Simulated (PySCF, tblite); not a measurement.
**C₈H₉OP: infrared bands, NMR shifts and electronic excitations in gas and solvents**

Aim: compute the infrared bands, NMR shifts and electronic excitations of C₈H₉OP (`O=[P@@H]1C[C@@H]1c1ccccc1`), and see what a dielectric continuum does where one was used.

Programs: tblite 0.8.0 and PySCF 2.14.0, with density-fitted response routines of our own. Each step states its level of theory. These are calculated values for one molecule, in the gas phase or a continuum, unless marked as measured. Atoms count from 0, in the outputs and in this text.

### 1 The molecule as given

19 atoms, charge 0, multiplicity 1; geometry from: force field or distance geometry start.

Bonds of the start (Å): O0–P1 1.49, P1–C2 1.82, C2–C3 1.53, C3–C4 1.45, C4–C5 1.40, C5–C6 1.39, C6–C7 1.40, C7–C8 1.38, C8–C9 1.36, C3–P1 1.77, C9–C4 1.40, P1–H10 1.41, C2–H11 1.11, C2–H12 1.09, C3–H13 1.13, C5–H14 1.09, C6–H15 1.07, C7–H16 1.09, C8–H17 1.10, C9–H18 1.09.

### 2 Relaxing the molecule with GFN2-xTB

The job: settings as JSON, then the geometry in Å.

```
{"job": {"kind": "relax", "xc": "GFN2-xTB", "basis": "xTB"}, "charge": 0, "multiplicity": 1}
O      2.071000     2.320600    -0.444100
P      2.572000     1.000600     0.042600
C      2.157500    -0.532500    -0.846800
C      1.403700    -0.261400     0.457500
C     -0.036000    -0.142000     0.284300
C     -0.621500     0.684800    -0.679000
C     -2.005600     0.760500    -0.803600
C     -2.820000     0.001600     0.041400
C     -2.229600    -0.823300     0.981900
C     -0.873300    -0.896100     1.111200
H      3.894600     0.944300     0.538800
H      1.513100    -0.457300    -1.752400
H      2.826800    -1.391500    -0.806300
H      1.740800    -0.975100     1.272800
H      0.010400     1.289600    -1.330100
H     -2.416600     1.416300    -1.545100
H     -3.904500     0.072000    -0.073600
H     -2.830700    -1.447400     1.667300
H     -0.461800    -1.554400     1.875700
```

Launch:

```sh
$ OMP_NUM_THREADS=1 python probes_run.py task.json out
```

This one command runs all jobs of the session in turn.

The program printed:

```text
step      E/eV     max force
  0    -769.31226    2.735
  1    -769.45942    2.155
  2    -769.52092    0.663
  3    -769.55624    0.586
  4    -769.58682    0.648
  5    -769.60375    0.364
  6    -769.62111    0.345
  7    -769.63271    0.300
  8    -769.63983    0.213
  9    -769.64596    0.227
 10    -769.65342    0.309
 11    -769.66003    0.257
 12    -769.66427    0.120
 13    -769.66665    0.095
 14    -769.66832    0.124
 15    -769.66977    0.119
 16    -769.67103    0.070
 17    -769.67212    0.087
 18    -769.67297    0.079
 19    -769.67351    0.056
 20    -769.67384    0.036
 21    -769.67415    0.057
 22    -769.67453    0.069
 23    -769.67503    0.066
 24    -769.67554    0.061
 25    -769.67596    0.042
 26    -769.67631    0.045
 27    -769.67661    0.044
 28    -769.67690    0.049
 29    -769.67722    0.047
 30    -769.67757    0.053
 31    -769.67789    0.053
 32    -769.67813    0.037
 33    -769.67833    0.035
 34    -769.67855    0.044
 35    -769.67881    0.054
 36    -769.67907    0.046
 37    -769.67928    0.033
 38    -769.67944    0.034
 39    -769.67959    0.032
 40    -769.67978    0.039
 41    -769.67998    0.036
 42    -769.68016    0.034
 43    -769.68031    0.028
 44    -769.68042    0.029
 45    -769.68053    0.027
 46    -769.68065    0.025
 47    -769.68076    0.031
 48    -769.68085    0.025
 49    -769.68091    0.017
 50    -769.68096    0.016
 51    -769.68102    0.019
 52    -769.68109    0.021
 53    -769.68117    0.025
 54    -769.68126    0.027
 55    -769.68134    0.023
 56    -769.68143    0.022
 57    -769.68152    0.024
 58    -769.68162    0.029
 59    -769.68175    0.033
 60    -769.68190    0.030
 61    -769.68204    0.033
 62    -769.68218    0.038
 63    -769.68233    0.029
 64    -769.68248    0.030
 65    -769.68262    0.032
 66    -769.68275    0.028
 67    -769.68285    0.024
 68    -769.68294    0.020
 69    -769.68300    0.020
 70    -769.68304    0.015
 71    -769.68307    0.015
 72    -769.68310    0.015
 73    -769.68313    0.020
 74    -769.68317    0.019
 75    -769.68320    0.013
 76    -769.68324    0.017
 77    -769.68328    0.021
 78    -769.68333    0.019
 79    -769.68336    0.014
 80    -769.68339    0.014
 81    -769.68342    0.019
 82    -769.68346    0.020
 83    -769.68352    0.020
 84    -769.68358    0.019
 85    -769.68362    0.018
 86    -769.68366    0.015
 87    -769.68371    0.018
 88    -769.68375    0.014
 89    -769.68378    0.016
 90    -769.68381    0.016
 91    -769.68383    0.014
 92    -769.68386    0.010
 93    -769.68387    0.008
```

Along the way: (not every step is listed)

```
step  energy from step 0 (eV)  largest force (eV/Å)
   0                   0.0000                2.7351
   1                  -0.1472                2.1549
   2                  -0.2087                0.6631
   3                  -0.2440                0.5864
   4                  -0.2746                0.6479
   5                  -0.2915                0.3639
   6                  -0.3089                0.3447
   7                  -0.3204                0.3001
   8                  -0.3276                0.2133
  16                  -0.3588                0.0699
  24                  -0.3633                0.0606
  32                  -0.3659                0.0374
  40                  -0.3675                0.0385
  48                  -0.3686                0.0246
  56                  -0.3692                0.0224
  64                  -0.3702                0.0297
  72                  -0.3708                0.0154
  80                  -0.3711                0.0142
  88                  -0.3715                0.0139
  89                  -0.3715                0.0159
  90                  -0.3715                0.0159
  91                  -0.3716                0.0137
  92                  -0.3716                0.0104
  93                  -0.3716                0.0081
```

Distances of close pairs at the start and the end, largest changes first:

```
  bond  before (Å)  after (Å)  change (Å)
C3–H13       1.135      1.084      -0.051
 P1–C3       1.769      1.819      +0.050
 C2–C3       1.531      1.570      +0.039
P1–H10       1.414      1.381      -0.033
C2–H11       1.114      1.082      -0.032
 O0–P1       1.493      1.464      -0.029
C8–H17       1.105      1.080      -0.025
 P1–C2       1.820      1.799      -0.022
```

The end geometry stands in the next job.

### 3 Vibrational analysis with GFN2-xTB

The job: settings as JSON, then the geometry in Å.

```
{"job": {"kind": "ir", "xc": "GFN2-xTB", "basis": "xTB"}, "charge": 0, "multiplicity": 1}
O      2.092518     2.364913    -0.406091
P      2.499407     1.027233     0.027846
C      2.276540    -0.479364    -0.928897
C      1.403174    -0.382688     0.371831
C     -0.059289    -0.230671     0.260047
C     -0.627770     0.581688    -0.716192
C     -2.000905     0.720295    -0.799547
C     -2.826409     0.048931     0.086344
C     -2.269727    -0.758458     1.063508
C     -0.896800    -0.895718     1.151416
H      3.645161     0.925977     0.791706
H      1.728281    -0.394172    -1.858039
H      3.009230    -1.271979    -0.935640
H      1.711164    -1.071786     1.149899
H      0.007443     1.117934    -1.404517
H     -2.428286     1.358539    -1.558606
H     -3.898491     0.158009     0.018901
H     -2.906686    -1.283901     1.759773
H     -0.468361    -1.525534     1.918798
```

The program printed:

```text
mode    cm-1     km/mol
  1      48.0      2.71
  2      98.4      3.88
  3     140.6      6.58
  4     225.4      5.79
  5     275.8      9.12
  6     333.7     14.53
  7     353.1     11.17
  8     374.9      0.08
  9     494.6     16.02
 10     513.0     10.63
 11     585.7      7.27
 12     589.0      0.58
 13     657.6      6.29
 14     679.2      8.96
 15     717.5     38.77
 16     753.6     43.97
 17     763.2     11.54
 18     833.7     19.48
 19     872.9      0.66
 20     890.6      8.56
 21     899.2      4.46
 22     926.1      0.23
 23     930.9      0.14
 24     955.3      3.78
 25     993.0      4.49
 26    1013.6      4.73
 27    1038.9      1.93
 28    1073.5     10.66
 29    1087.9      0.55
 30    1129.3      0.65
 31    1182.0      0.08
 32    1185.1      3.31
 33    1205.3      0.18
 34    1280.8      6.15
 35    1289.2    251.29
 36    1306.3     46.16
 37    1327.1      1.38
 38    1386.5     12.09
 39    1439.4      0.46
 40    1478.1     12.14
 41    1587.8      0.14
 42    1600.8     12.16
 43    2357.3    174.68
 44    3025.7     13.66
 45    3053.1      2.09
 46    3066.2     24.09
 47    3078.6      2.69
 48    3082.9     26.74
 49    3084.1     43.07
 50    3093.4     66.79
 51    3099.5     20.13
```

Which atoms move in the most intense modes:

```
cm⁻¹  km/mol                                 atoms
 718    38.8   C3 23 %, H12 19 %, C2 19 %, P1 11 %
 754    44.0           H12 20 %, H11 15 %, C2 13 %
1289   251.3                      O0 49 %, P1 33 %
1306    46.2  C3 21 %, H18 11 %, C9 10 %, H17 10 %
2357   174.7                              H10 97 %
3083    26.7                              H12 72 %
3084    43.1                    H15 39 %, H17 35 %
3093    66.8          H16 40 %, H14 25 %, H17 21 %
```

### 4 Optimising the geometry at PBE0-D3(BJ)/def2-SVP

The job: settings as JSON, then the geometry in Å.

```
{"job": {"xc": "PBE0", "basis": "def2-SVP", "d3": "d3bj", "grid": 1, "shake": 0.01, "kind": "geom"}, "charge": 0, "multiplicity": 1}
O      2.112930     2.339360    -0.401910
P      2.493730     1.022710     0.025690
C      2.256340    -0.481680    -0.937550
C      1.436400    -0.380430     0.368300
C     -0.062100    -0.237350     0.249500
C     -0.631680     0.586510    -0.718580
C     -1.991330     0.718300    -0.799300
C     -2.810950     0.054380     0.081290
C     -2.271560    -0.753050     1.082860
C     -0.899500    -0.898150     1.161440
H      3.636300     0.923060     0.800530
H      1.734080    -0.393260    -1.851340
H      2.980950    -1.261770    -0.945240
H      1.694480    -1.069020     1.156900
H      0.003000     1.107170    -1.404260
H     -2.428810     1.372590    -1.551130
H     -3.896550     0.169130     0.016850
H     -2.915940    -1.278060     1.765600
H     -0.470510    -1.533360     1.921090
```

The program printed:

```text
step   0  E = -725.85880048  max force = 0.072506
step   1  E = -725.86916795  max force = 0.010903
step   2  E = -725.86937873  max force = 0.003595
step   3  E = -725.86936597  max force = 0.003045
step   4  E = -725.86946184  max force = 0.001164
step   5  E = -725.86947310  max force = 0.000636
step   6  E = -725.86950379  max force = 0.000841
step   7  E = -725.86953817  max force = 0.000974
step   8  E = -725.86957199  max force = 0.000738
step   9  E = -725.86960500  max force = 0.000829
step  10  E = -725.86963960  max force = 0.001201
step  11  E = -725.86964600  max force = 0.000449
optimisation converged
```

Wall time 4 min (1 thread of Arm Neoverse V1, shared host); peak memory 0.84 GiB.

Along the way:

```
step  energy from step 0 (eV)  largest force component (eV/Å)
   0                   0.0000                          3.7284
   1                  -0.2821                          0.5607
   2                  -0.2878                          0.1849
   3                  -0.2875                          0.1566
   4                  -0.2901                          0.0599
   5                  -0.2904                          0.0327
   6                  -0.2913                          0.0432
   7                  -0.2922                          0.0501
   8                  -0.2931                          0.0379
   9                  -0.2940                          0.0426
  10                  -0.2949                          0.0618
  11                  -0.2951                          0.0231
```

Close pairs (by a distance rule), those that changed most:

```
  bond  before (Å)  after (Å)  change (Å)
 O0–P1       1.436      1.494      +0.059
C2–H11       1.056      1.096      +0.040
P1–H10       1.384      1.417      +0.033
C2–H12       1.065      1.095      +0.031
C5–H14       1.070      1.093      +0.024
 C5–C6       1.368      1.392      +0.024
 C3–C4       1.510      1.489      -0.021
 C6–C7       1.374      1.395      +0.021
```

The next job starts from the end point, and lists it.

```
                         at the end point                value
  point group (found at 0.08 Å tolerance)                   C1
rotational constants (GHz, main isotopes)  2.762, 0.709, 0.613
                        dipole moment (D)                 3.57
```

### 5 Shielding tensors: PBE0/pcSseg-1

The job: settings as JSON, then the geometry in Å.

```
{"job": {"kind": "nmr", "xc": "PBE0", "basis": "pcSseg-1"}, "charge": 0, "multiplicity": 1}
O      2.885743     1.814096    -0.166378
P      3.179790     0.458329     0.388892
C      2.878424    -1.114549    -0.399720
C      1.999082    -0.827387     0.861440
C      0.527903    -0.659693     0.708881
C     -0.019916     0.265492    -0.192933
C     -1.400153     0.381629    -0.330309
C     -2.257175    -0.414207     0.429432
C     -1.721929    -1.326016     1.336725
C     -0.340574    -1.446448     1.474749
H      4.311055     0.315565     1.229751
H      2.329682    -1.066125    -1.347273
H      3.600059    -1.936880    -0.348510
H      2.282647    -1.413376     1.743571
H      0.641350     0.923724    -0.762469
H     -1.809888     1.111492    -1.032677
H     -3.339815    -0.317966     0.319381
H     -2.383067    -1.950585     1.942351
H      0.072924    -2.166150     2.186538
```

Level: GIAO PBE0/pcSseg-1 NMR shielding, non-relativistic, gas phase.

The program printed:

```text
coarse grid: 16984 points
cycle   1  E = -725.9266533295  dE =  1.892e+00  |g| = 9.181e-01  |ddm| = 4.391e+00
cycle   2  E = -725.0962944991  dE =  8.304e-01  |g| = 2.158e+00  |ddm| = 3.793e+00
cycle   3  E = -726.0871100379  dE = -9.908e-01  |g| = 2.531e-01  |ddm| = 3.166e+00
cycle   4  E = -726.1008094857  dE = -1.370e-02  |g| = 1.162e-01  |ddm| = 4.187e-01
cycle   5  E = -726.1040549214  dE = -3.245e-03  |g| = 3.193e-02  |ddm| = 1.480e-01
cycle   6  E = -726.1042949235  dE = -2.400e-04  |g| = 1.060e-02  |ddm| = 4.138e-02
cycle   7  E = -726.1043236236  dE = -2.870e-05  |g| = 3.331e-03  |ddm| = 1.321e-02
cycle   8  E = -726.1043264939  dE = -2.870e-06  |g| = 6.368e-04  |ddm| = 4.144e-03
final grid: 161152 points
cycle   9  E = -726.1756083853  dE = -2.970e-05  |g| = 1.091e-02  |ddm| = 5.160e-02
cycle  10  E = -726.1755593234  dE =  4.906e-05  |g| = 1.868e-02  |ddm| = 3.191e-02
cycle  11  E = -726.1756345675  dE = -7.524e-05  |g| = 3.378e-03  |ddm| = 2.163e-02
cycle  12  E = -726.1756370145  dE = -2.447e-06  |g| = 2.110e-04  |ddm| = 3.440e-03
cycle  13  E = -726.1756370241  dE = -9.574e-09  |g| = 9.532e-05  |ddm| = 3.893e-04
cycle  14  E = -726.1756370261  dE = -1.968e-09  |g| = 4.110e-05  |ddm| = 1.419e-04
cycle  15  E = -726.1756370265  dE = -4.202e-10  |g| = 1.373e-05  |ddm| = 5.553e-05
converged SCF energy = -726.1756370265

GIAO shielding tensors (ppm)
atom      isotropic    diamagn.    paramagn.     s11        s22        s33       span
  0 O      309.414     398.412     -88.998    152.339    282.943    492.960    340.620
  1 P      404.197     964.400    -560.203    252.435    274.664    685.492    433.057
  2 C      164.619     260.204     -95.585    139.012    161.161    193.685     54.673
  3 C      157.995     255.544     -97.549    127.696    148.068    198.220     70.524
  4 C       40.260     256.611    -216.351    -58.221     11.085    167.916    226.137
  5 C       51.596     255.915    -204.319    -52.003     31.957    174.834    226.837
  6 C       49.406     253.603    -204.197    -62.673     35.476    175.416    238.089
  7 C       52.181     254.621    -202.440    -57.717     38.021    176.238    233.955
  8 C       50.911     254.495    -203.583    -59.366     38.062    174.037    233.403
  9 C       49.934     251.484    -201.550    -57.987     49.271    158.517    216.504
 10 H       24.098      26.139      -2.040     18.276     22.107     31.912     13.636
 11 H       29.784      31.881      -2.097     25.204     29.640     34.508      9.304
 12 H       29.751      29.009       0.742     24.364     26.397     38.493     14.129
 13 H       29.454      32.972      -3.518     22.646     28.729     36.987     14.341
 14 H       23.253      34.590     -11.337     17.448     22.247     30.063     12.614
 15 H       23.759      31.645      -7.886     20.208     23.964     27.105      6.897
 16 H       23.866      30.069      -6.203     20.577     24.734     26.287      5.710
 17 H       23.840      29.394      -5.554     20.425     24.473     26.622      6.197
 18 H       23.955      32.653      -8.699     20.372     22.749     28.743      8.371
```

Run time: 43 s. Hardware: 1 thread of Arm Neoverse V1, shared host; peak memory 1 GiB.

Shifts follow as δ = σ(reference) − σ, with reference shieldings (ppm) from runs at the same level and on the same kind of geometry: ¹H TMS 31.27, ¹³C TMS 184.4, ¹⁷O H2O 334.6, ³¹P H3PO4 310.1. The references are single molecules in the gas phase, so shifts against H2O, NH3, PH3, H3PO4 or CFCl3 are not on the usual liquid scales and can be off by tens of ppm. Atoms listed in one row are averaged.

```
   atoms                                                      environment  σ (ppm)  δ (ppm)  δ scaled to CDCl3
      C4                                      substituted aromatic carbon     40.3    144.1              139.5
  C6, C8                                                      aromatic CH     50.2    134.2              129.9
  C5, C9                                                      aromatic CH     50.8    133.6              129.3
      C7                                                      aromatic CH     52.2    132.2              127.9
      C3                                       three-membered-ring carbon    158.0     26.4               25.1
      C2                                       three-membered-ring carbon    164.6     19.8               18.7
H14, H18                                       hydrogen on an aromatic CH    23.60     7.66               7.48
H15, H17                                       hydrogen on an aromatic CH    23.80     7.47               7.29
     H16                                       hydrogen on an aromatic CH    23.87     7.40               7.23
     H10  hydrogen on a phosphorus bonded to 2 C, O, in a 3-membered ring    24.10     7.17                  –
     H13                         hydrogen on a three-membered-ring carbon    29.45     1.81               1.93
     H12                         hydrogen on a three-membered-ring carbon    29.75     1.52               1.65
     H11                         hydrogen on a three-membered-ring carbon    29.78     1.48               1.62
      O0                                                       P=O oxygen    309.4     25.1                  –
      P1             phosphorus bonded to 2 C, O, H, in a 3-membered ring    404.2    -94.1                  –
```

The scaled column applies a straight-line fit of computed shieldings to shifts measured in CDCl3 (root-mean-square error 0.21 ppm for H, 2.0 ppm for C).

Charges from the same density, by scheme (e):

```
 atoms  Mulliken    IAO  Hirshfeld  ESP fit
    O0     -0.59  -0.86      -0.37    -0.52
    P1      0.80   1.32       0.39     0.53
    C2     -0.38  -0.54      -0.12    -0.37
    C3     -0.38  -0.36      -0.07    -0.28
    C4     -0.13   0.00       0.00     0.21
C5, C9     -0.05  -0.16      -0.05    -0.21
C6, C8     -0.09  -0.14      -0.05    -0.17
    C7     -0.08  -0.15      -0.05    -0.14
```

Mayer bond orders: O0–P1 1.79, P1–C2 0.90, C2–C3 0.85, C3–C4 1.04, C4–C5 1.39, C5–C6 1.46, C6–C7 1.42, C7–C8 1.43, C8–C9 1.44, C3–P1 0.85, C9–C4 1.40.

Ring of atoms P1, C2, C3: NICS(0) -21.3, NICS(1) -5.4, NICS(1)zz -12.2 ppm (means of both faces; NICS(1) differs between them: -8.4 and -2.4).

The two faces differ (NICS(1)zz -16.5 and -7.9 ppm).

In rings of three or four atoms NICS is ruled by the nearby σ bonds, so it says little on aromaticity.

Ring of atoms C4, C5, C6, C7, C8, C9: NICS(0) -8.5, NICS(1) -11.1, NICS(1)zz -27.9 ppm (means of both faces).

[end of part 1 of 2]
